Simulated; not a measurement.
**TiIN: a single-point run**

Aim: a sound single-point run of TiIN. The structure is shown as the input types it.

Method: density functional or hybrid calculation with the settings of its input, plane waves (as first typed).

**1. The system as given**

Symmetry: Pmmn, No. 59, orthorhombic system. The conventional cell has a = 3.523 Å, b = 3.928 Å, c = 9.021 Å, α = 90.00°, β = 90.00°, γ = 90.00°. Ti (site symmetry mm2) is surrounded by 4 N at 2.00 to 2.03 Å and 2 I at 2.81 Å. Around I (site symmetry mm2) lie 2 Ti at 2.81 Å. N (site symmetry mm2) has 4 Ti at 2.00 to 2.03 Å as nearest neighbours.

Coordinates:

```xyz
6
Lattice="3.5232 0.0000 0.0000 0.0000 3.9279 0.0000 0.0000 0.0000 9.0212" Properties=species:S:1:pos:R:3 pbc="T T T"
Ti    0.0000    1.9639    0.7014
Ti    1.7616    0.0000    8.3198
I     1.7616    1.9639    2.8920
I     0.0000    0.0000    6.1292
N     1.7616    1.9639    8.7141
N     0.0000    0.0000    0.3071
```

**2. Running it**

input.yaml reads:

```yaml
crystal:
  lattice:
    - [3.5232230801, 0.0, 0.0]
    - [0.0, 3.9278634986, 0.0]
    - [0.0, 0.0, 9.0211689167]
  atoms:
    - { symbol: Ti, position: [0.0, 0.5, 0.0777454594] }
    - { symbol: Ti, position: [0.5, 0.0, 0.9222545406] }
    - { symbol: I, position: [0.5, 0.5, 0.3205813094] }
    - { symbol: I, position: [0.0, 0.0, 0.6794186906] }
    - { symbol: "N", position: [0.5, 0.5, 0.9659624497] }
    - { symbol: "N", position: [0.0, 0.0, 0.0340375503] }
kpoints:
  mp_grid: { grid: [6, 4, 2] }
hamiltonian:
  xc: pbe
scf:
  occupations: { method: fermi_dirac, width: 0.02 }
  n_extra_bands: 5
  max_iter: 5
output:
  forces: true
  stress: true
  eigenvalues: true
```

The run is started by

```console
dft run input.yaml --threads 4 --pin off --max-ram 4608MiB --backend cpu --events-out ev --progress --plain --runs-dir out
```

What happens when this is run?

After 5 cycles the loop was ended unconverged. The density residual dr2 fell from 0.00257 to 1.7e-5 eV (threshold 1.0e-7) and was still falling. Its last energy is not a result.

In the input, scf.max_iter is 5. The cap on SCF cycles is too low for this system: the loop was cut off before the input and output densities agreed.

What to do: delete scf.max_iter (the default then holds).

Of two timed runs behind this (inputs of 6 atoms; 1 unconverged or failed), the shorter lasted 3.8 s of wall time and the longer 5.8 s, on 4 threads of Arm Neoverse N1. The hosts were shared, so the times are rough. The program was a development build.
